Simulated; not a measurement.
# NbAs: from a guess to a relaxed structure, part 2 of 4

Where does this trial cell of NbAs go when cell and atoms are let free?

DFT PBE, scalar-relativistic, plane waves, PAW.

## 3. Coarse relaxation

Input file input.yaml:

```yaml
crystal:
  lattice:
    - [4.338013, 0.0, 0.0]
    - [0.0, 4.338013, 0.0]
    - [0.0, 0.0, 14.0]
  atoms:
    - { symbol: Nb, position: [0.0, 0.0, 0.5] }
    - { symbol: As, position: [0.5, 0.5, 0.5] }
  periodic: [true, true, false]
basis:
  ecutwfc: 420
kpoints:
  mp_grid: { grid: [4, 4, 1] }
hamiltonian:
  xc: pbe
scf:
  occupations: { method: gaussian, width: 0.1 }
  lower_state_search: "off"
output:
  forces: true
  stress: true
  eigenvalues: true
relax:
  adjacent_minimum: "off"
  f_tol: 0.04
  max_steps: 70
  cell: { stress_2d_tol: 0.16 }
```

Command:

```bash
> dft run input.yaml --threads 1 --pin off --max-ram 2048MiB --backend cpu --events-out ev --progress --plain --runs-dir out
```

Standard output:

```text
Warning: crystal.periodic: the lattice vector that does not repeat stood 0.000° off the slab's normal, 14.000 Å along it as the deck builds it. The run solves the slab on a vector along the normal, 23.800 Å long, with every atom where it was (on the deck's vector they left 14.00 Å outside them, and the widest stretch free of ions among them is 0.00 Å). A fractional position that the run reports is one of the run's cell, which starts as this one, and not of the deck's: it goes into a deck with that cell's vectors. The slab on that cell runs as it stands in a deck that lists each atom with its symbol and moment, types crystal.periodic and leaves out crystal.checkpoint, crystal.saddle_side, crystal.structure_sha256, crystal.space_group, crystal.setting, crystal.reduce_to_primitive, crystal.supercell, crystal.defects and each atom's wyckoff. Where those keys changed the vectors of the plane, lay the indices of each lattice_plane and lattice_line anew on these rows. Along the normal they count this vector already. An outside_sphere can name other atoms there (type this run's as sites). In the order of the run's atom list the slab is: crystal.lattice: [[4.338013, 0.0, 0.0], [0.0, 4.338013, 0.0], [0.0, 0.0, 23.8]]; position: [0.0, 0.0, 0.2941176470588235]; position: [0.5, 0.5, 0.2941176470588235];
Warning: RAYON_NUM_THREADS=1 ignored (pool sized by the plan → 1); use --threads N
crystal.periodic: the lattice vector that does not repeat stood 0.000° off the slab's normal, 14.000 Å along it as the deck builds it. The run solves the slab on a vector along the normal, 23.800 Å long, with every atom where it was (on the deck's vector they left 14.00 Å outside them, and the widest stretch free of ions among them is 0.00 Å). A fractional position that the run reports is one of the run's cell, which starts as this one, and not of the deck's: it goes into a deck with that cell's vectors. The slab on that cell runs as it stands in a deck that lists each atom with its symbol and moment, types crystal.periodic and leaves out crystal.checkpoint, crystal.saddle_side, crystal.structure_sha256, crystal.space_group, crystal.setting, crystal.reduce_to_primitive, crystal.supercell, crystal.defects and each atom's wyckoff. Where those keys changed the vectors of the plane, lay the indices of each lattice_plane and lattice_line anew on these rows. Along the normal they count this vector already. An outside_sphere can name other atoms there (type this run's as sites). In the order of the run's atom list the slab is: crystal.lattice: [[4.338013, 0.0, 0.0], [0.0, 4.338013, 0.0], [0.0, 0.0, 23.8]]; position: [0.0, 0.0, 0.2941176470588235]; position: [0.5, 0.5, 0.2941176470588235];
Engine: dft, aarch64-unknown-linux-gnu
Pseudopotentials: kind: paw
Pseudopotential: Nb, paw, valence charge 13, recommended cutoff 420 eV (normal), Nb.paw
Pseudopotential: As, paw, valence charge 15, recommended cutoff 420 eV (normal), As.paw
Functional definition: PBE
  parameter kappa = 0.804
  parameter beta = 0.06672455060314922
  exchange = pbe_x(kappa = kappa, mu = beta*pi^2/3)
  correlation = pbe_c(beta = beta)
Crystal: 2 atoms, lattice volume = 447.877 Å³
Basis set: ecut = 420 eV, 8751 PW (Γ), exchange–correlation on 60×60×320 points (8 copies of the dense FFT grid, shifted against one another)
Bands: 18, of which v1, the nominal top of the filled ones, is band 14 counted from 1 (13 counted from 0)
Symmetry: 16 space group operations
Space group: P4/mmm (ITA 123), of the structure as read, at distance tolerance 7.7e-5 Å
k-points: 6 of 16
Non-local potential: Nb, projectors of the file, l = 0: 3, l = 1: 2, l = 2: 2, l = 3: 1
Non-local potential: As, projectors of the file, l = 0: 2, l = 1: 2, l = 2: 3, l = 3: 1
PAW form: soft (Blöchl's): semilocal exchange-correlation on the pseudo side does not see the compensation charge
PAW one-centre angular grid: Nb, 590 points (default); XC on 64 Gauss nodes
PAW one-centre angular grid: As, 590 points (default); XC on 64 Gauss nodes
Initial density: superposition of atomic densities (neutral atoms: chi_scale 0, normalization atom), corrected by the library's trained network
Initial wavefunctions: pseudopotential atomic-orbital guess
Functional: x = pbe(κ = 0.804, μ = 0.2195149727645171), c = pbe(β = 0.06672455060314922)
SCF iter   1: F=—  HF=-9404.010822 eV  |F-HF|=—  |Δ(HF+E_count)|=         —  Δρ=4.54e-3  dr2=1.01e-1  ethr=1.77e-3  ⟨swp⟩=9.2  Hψ=1504  notcnv=0
automatic band count: the SCF goes on with 22 bands, as 18 were too few: the levels above may hold too much charge
preconditioner: auto → LDOS  [metal: Δε(μ)=0.036 eV  Ē_g=5.799 eV  σ=0.100 eV  W_gap=0.20  n_scr=40 (ndim 8)  ℏωp=5.5 eV  f_vac=0.788  D(μ)=13.77/eV (n_scr^D=112)  β→1.0]
SCF iter   2: F=—  HF=-9404.037810 eV  |F-HF|=—  |Δ(HF+E_count)|=   2.70e-2  Δρ=7.69e-3  dr2=2.61e-1  ethr=3.61e-4  ⟨swp⟩=2.2  Hψ=267  notcnv=0  defer=11  recentre
SCF iter   3: F=—  HF=-9404.005528 eV  |F-HF|=—  |Δ(HF+E_count)|=   3.23e-2  Δρ=2.09e-3  dr2=2.17e-2  ethr=3.61e-4  ⟨swp⟩=3.5  Hψ=263  notcnv=0  defer=11
SCF iter   4: F=—  HF=-9404.004992 eV  |F-HF|=—  |Δ(HF+E_count)|=   5.36e-4  Δρ=5.26e-4  dr2=1.69e-3  ethr=7.73e-5  ⟨swp⟩=1.8  Hψ=176  notcnv=0  defer=11
SCF iter   5: F=—  HF=-9404.005311 eV  |F-HF|=—  |Δ(HF+E_count)|=   3.19e-4  Δρ=1.63e-4  dr2=1.39e-4  ethr=6.03e-6  ⟨swp⟩=2.2  Hψ=176  notcnv=0  defer=11
SCF iter   6: F=—  HF=-9404.005401 eV  |F-HF|=—  |Δ(HF+E_count)|=   9.01e-5  Δρ=7.74e-5  dr2=2.08e-5  ethr=4.97e-7  ⟨swp⟩=3.5  Hψ=212  notcnv=0  defer=11
SCF iter   7: F=—  HF=-9404.005416 eV  |F-HF|=—  |Δ(HF+E_count)|=   1.47e-5  Δρ=1.32e-5  dr2=1.31e-6  ethr=7.41e-8  ⟨swp⟩=2.8  Hψ=212  notcnv=0  defer=11
SCF iter   8: F=—  HF=-9404.005417 eV  |F-HF|=—  |Δ(HF+E_count)|=   7.02e-7  Δρ=4.90e-6  dr2=2.55e-7  ethr=4.69e-9  ⟨swp⟩=3.2  Hψ=222  notcnv=0  defer=11
iter 9 did not close the SCF: its close was put off until two iterations running show no level that it waits for move by more than its bar (scf_convergence_deferred on its scf_iter line)
SCF iter   9: F=-9404.005417 eV  HF=-9404.005417 eV  |F-HF|=8.94e-9  |Δ(HF+E_count)|=   3.54e-8  Δρ=1.12e-6  dr2=2.16e-8  ethr=3.57e-10  ⟨swp⟩=16.7  Hψ=723  notcnv=0
SCF iter  10: F=-9404.005417 eV  HF=-9404.005417 eV  |F-HF|=6.33e-10  |Δ(HF+E_count)|=   3.51e-9  Δρ=4.17e-7  dr2=1.24e-9  ethr=7.71e-11  ⟨swp⟩=3.8  Hψ=470  notcnv=0
SCF 1 converged in 10 iterations: F = -9404.005417 eV  dr2 = 1.24e-9
relax step   1: F+E_penalty+E_count = -9404.00541678 eV  Δ(F+E_penalty+E_count) = +0.000e0 eV  max|allowed force component| = 5.547e-32 eV/Å  Δτ_max = 0.0000 Å  P = -9.671 N/m  Ω = 447.877 Å³  fix = [c, alpha, beta]  reactions: c +0.000 N/m  (10 SCF iters, dr2 threshold 1.00e-7 eV, accepted)
Crystal: 2 atoms, lattice volume = 405.273 Å³
Basis set: ecut = 420 eV, 7879 PW (Γ), exchange–correlation on 60×60×320 points (8 copies of the dense FFT grid, shifted against one another)
Bands: 22, of which v1, the nominal top of the filled ones, is band 14 counted from 1 (13 counted from 0)
Initial density: handed on by an earlier stage of this run
Initial wavefunctions: those handed on with the density
iter 1 solved again at ethr=7.41e-4 eV; its pass at ethr=3.10e-3 eV (dr2=2.07e-1 eV) is discarded
SCF iter   1: F=—  HF=-9405.126423 eV  |F-HF|=—  |Δ(HF+E_count)|=         —  Δρ=4.98e-3  dr2=2.10e-1  ethr=7.41e-4  ⟨swp⟩=2.0  Hψ=874  notcnv=0
preconditioner: auto → LDOS  [metal: Δε(μ)=0.077 eV  Ē_g=6.306 eV  σ=0.100 eV  W_gap=0.41  n_scr=40 (ndim 8)  ℏωp=5.8 eV  f_vac=0.784  D(μ)=10.05/eV (n_scr^D=60)  β→1.0]
SCF iter   2: F=—  HF=-9405.117582 eV  |F-HF|=—  |Δ(HF+E_count)|=   8.84e-3  Δρ=6.85e-3  dr2=1.79e-1  ethr=7.41e-4  ⟨swp⟩=2.7  Hψ=244  notcnv=0  defer=2
SCF iter   3: F=—  HF=-9405.095998 eV  |F-HF|=—  |Δ(HF+E_count)|=   2.16e-2  Δρ=2.55e-3  dr2=2.16e-2  ethr=6.41e-4  ⟨swp⟩=2.0  Hψ=210  notcnv=0  defer=7
SCF iter   4: F=—  HF=-9405.095899 eV  |F-HF|=—  |Δ(HF+E_count)|=   9.85e-5  Δρ=6.45e-4  dr2=3.13e-3  ethr=7.72e-5  ⟨swp⟩=2.3  Hψ=197  notcnv=0  defer=7
SCF iter   5: F=—  HF=-9405.095840 eV  |F-HF|=—  |Δ(HF+E_count)|=   5.92e-5  Δρ=1.28e-4  dr2=1.01e-4  ethr=1.12e-5  ⟨swp⟩=2.0  Hψ=160  notcnv=0  defer=7
SCF iter   6: F=—  HF=-9405.095846 eV  |F-HF|=—  |Δ(HF+E_count)|=   5.98e-6  Δρ=4.94e-5  dr2=2.29e-5  ethr=3.62e-7  ⟨swp⟩=3.3  Hψ=254  notcnv=0  defer=7
SCF iter   7: F=—  HF=-9405.095847 eV  |F-HF|=—  |Δ(HF+E_count)|=   4.55e-7  Δρ=5.17e-5  dr2=9.63e-6  ethr=8.20e-8  ⟨swp⟩=2.2  Hψ=232  notcnv=0  defer=7
SCF iter   8: F=—  HF=-9405.095847 eV  |F-HF|=—  |Δ(HF+E_count)|=   8.01e-8  Δρ=1.39e-5  dr2=5.64e-7  ethr=3.44e-8  ⟨swp⟩=2.0  Hψ=217  notcnv=0  defer=8
iter 9 did not close the SCF: its close was put off until two iterations running show no level that it waits for move by more than its bar (scf_convergence_deferred on its scf_iter line)
SCF iter   9: F=-9405.095847 eV  HF=-9405.095847 eV  |F-HF|=1.04e-8  |Δ(HF+E_count)|=   2.40e-7  Δρ=4.30e-6  dr2=6.17e-8  ethr=7.14e-10  ⟨swp⟩=13.7  Hψ=745  notcnv=0
iter 10 did not close the SCF: its close was put off until two iterations running show no level that it waits for move by more than its bar (scf_convergence_deferred on its scf_iter line)
SCF iter  10: F=-9405.095847 eV  HF=-9405.095847 eV  |F-HF|=5.97e-9  |Δ(HF+E_count)|=   4.64e-8  Δρ=1.00e-6  dr2=4.02e-9  ethr=2.20e-10  ⟨swp⟩=4.8  Hψ=532  notcnv=0
SCF iter  11: F=-9405.095847 eV  HF=-9405.095847 eV  |F-HF|=8.53e-10  |Δ(HF+E_count)|=   6.94e-9  Δρ=1.53e-7  dr2=2.55e-10  ethr=1.44e-11  ⟨swp⟩=3.8  Hψ=423  notcnv=0
SCF 2 converged in 11 iterations: F = -9405.095847 eV  dr2 = 2.55e-10
relax step   2: F+E_penalty+E_count = -9405.09584693 eV  Δ(F+E_penalty+E_count) = -1.090e0 eV  max|allowed force component| = 6.903e-31 eV/Å  Δτ_max = 0.0000 Å  P = -9.684 N/m  Ω = 405.273 Å³  energy of the carried Pulay correction = +4.966e-4 eV  fix = [c, alpha, beta]  reactions: c +0.000 N/m  (11 SCF iters, dr2 threshold 2.00e-7 eV, accepted)
Crystal: 2 atoms, lattice volume = 364.799 Å³
Basis set: ecut = 420 eV, 7191 PW (Γ), exchange–correlation on 60×60×320 points (8 copies of the dense FFT grid, shifted against one another)
iter 1 solved again at ethr=5.41e-4 eV; its pass at ethr=3.10e-3 eV (dr2=1.52e-1 eV) is discarded
SCF iter   1: F=—  HF=-9406.094738 eV  |F-HF|=—  |Δ(HF+E_count)|=         —  Δρ=4.45e-3  dr2=1.53e-1  ethr=5.41e-4  ⟨swp⟩=1.8  Hψ=880  notcnv=0
preconditioner: auto → LDOS  [insulator: Δε(μ)=0.133 eV  Ē_g=6.861 eV  σ=0.100 eV  W_gap=0.65  n_scr=32 (ndim 8)  ℏωp=6.1 eV  f_vac=0.788  D(μ)=6.92/eV (n_scr^D=42)  ε∞_Penn≈1.8  β→1.0]
SCF iter   2: F=—  HF=-9406.088244 eV  |F-HF|=—  |Δ(HF+E_count)|=   6.49e-3  Δρ=5.93e-3  dr2=1.24e-1  ethr=5.41e-4  ⟨swp⟩=2.8  Hψ=221  notcnv=0
SCF iter   3: F=—  HF=-9406.069887 eV  |F-HF|=—  |Δ(HF+E_count)|=   1.84e-2  Δρ=2.13e-3  dr2=1.23e-2  ethr=4.44e-4  ⟨swp⟩=2.2  Hψ=192  notcnv=0
SCF iter   4: F=—  HF=-9406.069921 eV  |F-HF|=—  |Δ(HF+E_count)|=   3.44e-5  Δρ=5.52e-4  dr2=2.09e-3  ethr=4.40e-5  ⟨swp⟩=2.8  Hψ=271  notcnv=0  defer=4
SCF iter   5: F=—  HF=-9406.069661 eV  |F-HF|=—  |Δ(HF+E_count)|=   2.60e-4  Δρ=8.57e-5  dr2=3.03e-5  ethr=7.48e-6  ⟨swp⟩=3.0  Hψ=248  notcnv=0  defer=4
SCF iter   6: F=—  HF=-9406.069646 eV  |F-HF|=—  |Δ(HF+E_count)|=   1.51e-5  Δρ=5.34e-5  dr2=9.88e-6  ethr=1.08e-7  ⟨swp⟩=3.0  Hψ=242  notcnv=0  defer=4
SCF iter   7: F=—  HF=-9406.069649 eV  |F-HF|=—  |Δ(HF+E_count)|=   3.20e-6  Δρ=1.11e-5  dr2=8.33e-7  ethr=3.53e-8  ⟨swp⟩=3.0  Hψ=241  notcnv=0  defer=4
SCF iter   8: F=-9406.069650 eV  HF=-9406.069650 eV  |F-HF|=7.62e-9  |Δ(HF+E_count)|=   7.14e-7  Δρ=3.54e-6  dr2=8.48e-8  ethr=7.14e-10  ⟨swp⟩=13.3  Hψ=746  notcnv=0
SCF 3 converged in 8 iterations: F = -9406.069650 eV  dr2 = 8.48e-8
relax step   3: F+E_penalty+E_count = -9406.06965019 eV  Δ(F+E_penalty+E_count) = -9.738e-1 eV  max|allowed force component| = 2.974e-25 eV/Å  Δτ_max = 0.0000 Å  P = -8.336 N/m  Ω = 364.799 Å³  energy of the carried Pulay correction = +1.017e-3 eV  fix = [c, alpha, beta]  reactions: c +0.000 N/m  (8 SCF iters, dr2 threshold 2.00e-7 eV, accepted)
[... 13 lines left out ...]
relax step   4: F+E_penalty+E_count = -9406.74277382 eV  Δ(F+E_penalty+E_count) = -6.731e-1 eV  max|allowed force component| = 3.944e-31 eV/Å  Δτ_max = 0.0000 Å  P = -4.468 N/m  Ω = 326.453 Å³  energy of the carried Pulay correction = +1.560e-3 eV  fix = [c, alpha, beta]  reactions: c +0.000 N/m  (8 SCF iters, dr2 threshold 2.00e-7 eV, accepted)
[... 13 lines left out ...]
relax step   5: F+E_penalty+E_count = -9406.88439169 eV  Δ(F+E_penalty+E_count) = -1.416e-1 eV  max|allowed force component| = 1.183e-30 eV/Å  Δτ_max = 0.0000 Å  P = +1.038 N/m  Ω = 299.225 Å³  energy of the carried Pulay correction = +1.980e-3 eV  fix = [c, alpha, beta]  reactions: c +0.000 N/m  (8 SCF iters, dr2 threshold 2.00e-7 eV, accepted)
[... 14 lines left out ...]
relax step   6: F+E_penalty+E_count = -9406.88979647 eV  Δ(F+E_penalty+E_count) = -5.405e-3 eV  max|allowed force component| = 4.930e-32 eV/Å  Δτ_max = 0.0000 Å  P = -0.004 N/m  Ω = 303.315 Å³  energy of the carried Pulay correction = +1.915e-3 eV  fix = [c, alpha, beta]  reactions: c +0.000 N/m  (7 SCF iters, dr2 threshold 2.00e-7 eV, accepted)
Basis set: ecut = 420 eV, 5883 PW (Γ), exchange–correlation on 48×48×320 points (8 copies of the dense FFT grid, shifted against one another)
Initial wavefunctions: pseudopotential atomic-orbital guess (no wavefunctions were taken with the density)
iter 1 solved again at ethr=1.16e-6 eV; its pass at ethr=3.10e-3 eV (dr2=3.25e-4 eV) is discarded
SCF iter   1: F=—  HF=-9406.888541 eV  |F-HF|=—  |Δ(HF+E_count)|=         —  Δρ=8.96e-5  dr2=2.95e-6  ethr=1.16e-6  ⟨swp⟩=6.0  Hψ=1434  notcnv=0
preconditioner: auto → LDOS  [insulator: Δε(μ)=0.148 eV  Ē_g=7.870 eV  σ=0.100 eV  W_gap=0.57  n_scr=24 (ndim 8)  ℏωp=6.7 eV  f_vac=0.792  D(μ)=2.78/eV (n_scr^D=8)  ε∞_Penn≈1.7  β→1.0]
SCF iter   2: F=—  HF=-9406.888617 eV  |F-HF|=—  |Δ(HF+E_count)|=   7.56e-5  Δρ=1.63e-5  dr2=8.74e-7  ethr=1.05e-8  ⟨swp⟩=3.3  Hψ=262  notcnv=0
SCF iter   3: F=—  HF=-9406.888616 eV  |F-HF|=—  |Δ(HF+E_count)|=   8.89e-7  Δρ=5.71e-6  dr2=7.64e-8  ethr=3.12e-9  ⟨swp⟩=3.0  Hψ=256  notcnv=0
SCF iter   4: F=—  HF=-9406.888616 eV  |F-HF|=—  |Δ(HF+E_count)|=   1.20e-8  Δρ=1.57e-6  dr2=6.88e-9  ethr=2.73e-10  ⟨swp⟩=3.7  Hψ=283  notcnv=0
SCF iter   5: F=—  HF=-9406.888616 eV  |F-HF|=—  |Δ(HF+E_count)|=   1.43e-9  Δρ=7.00e-7  dr2=2.14e-9  ethr=2.46e-11  ⟨swp⟩=2.5  Hψ=233  notcnv=0
SCF iter   6: F=—  HF=-9406.888616 eV  |F-HF|=—  |Δ(HF+E_count)|=   5.12e-9  Δρ=2.88e-7  dr2=3.65e-10  ethr=7.63e-12  ⟨swp⟩=2.5  Hψ=190  notcnv=0
SCF iter   7: F=-9406.888616 eV  HF=-9406.888616 eV  |F-HF|=6.73e-10  |Δ(HF+E_count)|=  8.88e-10  Δρ=7.28e-8  dr2=1.98e-11  ethr=1.00e-12  ⟨swp⟩=12.2  Hψ=706  notcnv=0
SCF 7 converged in 7 iterations: F = -9406.888616 eV  dr2 = 1.98e-11
relax step   7: F+E_penalty+E_count = -9406.88861573 eV  Δ(F+E_penalty+E_count) = +1.181e-3 eV  max|allowed force component| = 2.367e-30 eV/Å  Δτ_max = 0.0000 Å  P = -0.007 N/m  Ω = 303.315 Å³  fix = [c, alpha, beta]  reactions: c +0.000 N/m  stress off target by 6.51e-3 N/m on what of the cell is left free  SCF on the basis re-selected at this cell (its energy is not comparable with the rows above)  (7 SCF iters)
basis re-selected at this cell: Δ(F+E_penalty+E_count) = +1.181e-3 eV, ΔP = -0.003 N/m vs the last step (what re-selecting the basis moved, of the pressure what is left beyond the Pulay correction that the steps carried, after the strain that the cell walked since its last selection, with what the two solves' SCF thresholds leave and, on support functions, any second-order correction that the steps lacked; it is no measure of the basis error at this ecutwfc). The dense FFT grid was sized anew with the basis: this SCF ran on 24×24×160 points, the steps before it on 30×30×160, so part of this shift can come from that change (see relax.cell in the input reference). This SCF's stress stands 6.51e-3 N/m from its target on what of the cell is left free (relax.cell.stress_2d_tol is 1.60e-1 N/m) and its largest allowed force component is 2.37e-30 eV/Å (relax.f_tol is 4.00e-2 eV/Å): within both
SCF converged after 7 iterations
Free energy (F): -9406.888616 eV
Harris-Foulkes:  -9406.888616 eV  (|F-HF|=6.73e-10)
Internal energy: -9406.874717 eV  (E = F + TS)
E sigma→0 (E₀):  -9406.881666 eV
Entropy (-TS):   -0.013899 eV (-6.950 meV/atom)
Fermi energy:    -4.247784 eV
--- Per-component energies (eV) ---
  E_band       = -816.288288
  E_kinetic    = 496.165834
  E_local      = -32163.277236  (includes V_loc(G=0)·N_el)
  E_nonlocal   = -548.751874
  E_hartree    = 15782.501200
  E_xc         = -252.491953
  E_vxc        = -289.171465  (∫ρ·V_xc dr)
  E_paw        = -4909.440936  (= ΣΔE_a)
  E_vpaw       = 123.743932  (= ΣTr[D̂ρ^β])
  E_aug_tail   = 0.000014  (compensation charges beyond the density's cutoff)
  E_ewald      = 12188.420235
  E_smearing   = -0.013899  (= −TS)
  E_closure    = 0.000000  (closes the sum)
  Σ components = -9406.888616   (vs F -9406.888616, Δ=0.00e0)
--- Forces (eV/Å), atoms counted from 1 ---
  atom   1  Nb    -0.00000000    -0.00000000     0.00000000
  atom   2  As     0.00000000    -0.00000000     0.00000000
  max |Σ_I F_I| component: 4.73e-30 eV/Å
--- 2D stress c σ (N/m, compression-positive) ---
       -0.006513       0.000000       0.000000
        0.000000      -0.006513       0.000000
        0.000000       0.000000       0.000000
  P = ½ c Tr σ = -0.0065 N/m
--- Band table (eV; the first three rows and the last of 6) ---
  k-point 0: bands = ["-59.6742", "-39.7521", "-39.7437", "-39.7282", "-39.7282", "-39.7086", "-35.7670", "-35.7670", "-35.7412", "-16.2844", "-6.8517", "-6.6046", "-4.7067", "-4.2785", "-4.2655", "-4.2655", "-3.6835", "-3.6835", "-0.5483 (-0.5545°)", "-0.5307 (-0.5365°)", "0.5795", "0.7223"]
  k-point 1: bands = ["-59.6699", "-39.7589", "-39.7579", "-39.7298", "-39.7281", "-39.7066", "-35.8339", "-35.7340", "-35.7336", "-15.6044", "-8.1389", "-7.1611", "-7.0718", "-4.4315", "-4.0719", "-3.5566", "-3.0360", "-0.0924 (-0.0924°)", "0.1123 (0.1085°)", "0.1545 (0.1496°)", "1.2686", "1.3852"]
  k-point 2: bands = ["-59.6657", "-39.7738", "-39.7643", "-39.7313", "-39.7280", "-39.7042", "-35.8996", "-35.7268", "-35.7004", "-14.6462", "-9.9847", "-8.0572", "-7.4450", "-3.9924", "-3.4215", "-2.5694", "-1.3171", "-0.9501", "0.7693", "2.3657", "2.3835", "2.4288"]
  k-point 5: bands = ["-59.6590", "-39.7510", "-39.7390", "-39.7296", "-39.7296", "-39.6982", "-35.8854", "-35.8854", "-35.7192", "-15.2828", "-7.1638", "-7.1638", "-5.1257", "-5.1257", "-4.7682", "-3.6387", "-2.3186", "-0.8192", "-0.7892", "2.2443", "4.0390", "4.0390"]
  ° read free of the cell's end (the report's vacuum.weakly_bound_levels)
--- Relaxed structure (6 steps of the walk, 6 accepted, 1 SCFs on fresh bases) ---
  F+E_penalty+E_count = -9406.88861573 eV   max|allowed force component| = 2.367e-30 eV/Å   (the final SCF, on the basis selected at the relaxed cell)
  cell:  # Å, volume = 303.3154 Å³
    - [3.5699221007900843, 6.77023077320997e-33, 0.0]
    - [6.77023077320997e-33, 3.5699221007900843, 0.0]
    - [0.0, 0.0, 23.8]
  atoms:
    - { symbol: Nb, position: [2.774787546349734e-35, 5.5495733726434644e-36, 0.2941176470588235] }
    - { symbol: As, position: [0.5, 0.5, 0.2941176470588235] }
```

Run time: 29 s. Hardware: 1 thread of Arm Neoverse V2, shared host; peak memory 0.53 GiB.

The steps of the relaxation:

| step | energy from step 1 (eV/cell) | largest force component (eV/Å) | area (Å²) |
| --- | --- | --- | --- |
| 1 | 0.0000 | 0.0000 | 18.818 |
| 2 | -1.0904 | 0.0000 | 17.028 |
| 3 | -2.0642 | 0.0000 | 15.328 |
| 4 | -2.7374 | 0.0000 | 13.716 |
| 5 | -2.8790 | 0.0000 | 12.572 |
| 6 | -2.8844 | 0.0000 | 12.744 |
| 7 | -2.8832 | 0.0000 | 12.744 |

Step 1 is the start. The plane-wave basis is chosen anew at step 7, where the geometry repeats and the energy can jump. The program itself set the box along c to 23.8 Å, to cut off the images.

```
                                                 before            after
                                 a (Å)            4.338            3.570
                                 b (Å)            4.338            3.570
                                 γ (°)             90.0             90.0
                        area (Å²/atom)             9.41             6.37
thickness between outermost nuclei (Å)             0.00             0.00
                 shortest distance (Å)            3.067            2.524
                           layer group  p4/mmm (No. 61)  p4/mmm (No. 61)
```

(Part 2 of 4 ends here.)
